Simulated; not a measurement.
# ZrC3: the cost of one run

Computed with an electronic-structure code (DFT PBEsol, scalar-relativistic, plane waves, PAW, unless a step's input says otherwise).

## 1. The structure to begin with

Symmetry: I4/mmm, No. 139, tetragonal system. Conventional cell: a = 4.364 Å, b = 4.364 Å, c = 10.241 Å, α = 90.00°, β = 90.00°, γ = 90.00°. Around Zr (site symmetry 4/mmm) lie 12 Sn at 3.09 to 3.36 Å. Sn (site symmetry 4/mmm) has 4 Zr at 3.09 Å and 8 Sn at 3.36 Å as nearest neighbours. Around Sn (site symmetry -4m2) lie 8 Sn at 3.09 to 3.36 Å and 4 Zr at 3.36 Å.

Structure file:

```
CELL_PARAMETERS angstrom
-2.18209 2.18209 5.12052
2.18209 -2.18209 5.12052
2.18209 2.18209 -5.12052
ATOMIC_POSITIONS crystal
Zr 0.00000 0.00000 0.00000
Sn 0.50000 0.50000 0.00000
Sn 0.25000 0.75000 0.50000
Sn 0.75000 0.25000 0.50000
```

The structure comes from the Materials Project (structure only).

## 2. Substitution of an element, cell strained: Sn → C, first probe

The change: C takes all sites of Sn, and lengths are scaled by 0.808 as a first guess of the size; strain xx, yy, zz, yz, xz, xy = -2.2, -2.2, -2.2, +0.0, +0.0, +0.0 %.

input.yaml reads:

```yaml
crystal:
  lattice:
    - [-1.7246549169, 1.7246549169, 4.047102337]
    - [1.7246549169, -1.7246549169, 4.047102337]
    - [1.7246549169, 1.7246549169, -4.047102337]
  atoms:
    - { symbol: Zr, position: [0.0, 0.0, 0.0] }
    - { symbol: C, position: [0.5, 0.5, 0.0] }
    - { symbol: C, position: [0.25, 0.75, 0.5] }
    - { symbol: C, position: [0.75, 0.25, 0.5] }
basis:
  ecutwfc: 420
kpoints:
  mp_grid: { grid: [8, 8, 8] }
hamiltonian:
  xc: pbesol
scf:
  occupations: { method: gaussian, width: 0.1 }
output:
  forces: true
  stress: true
  eigenvalues: true
```

Launch:

```
$ dft run input.yaml --threads 1 --pin off --max-ram 1331MiB --backend cpu --events-out ev --progress --plain --runs-dir out
```

What time and memory should one allow on 1 thread of an x86-64 CPU, shared host?

About 5.9 s, with a peak of 0.37 GiB.
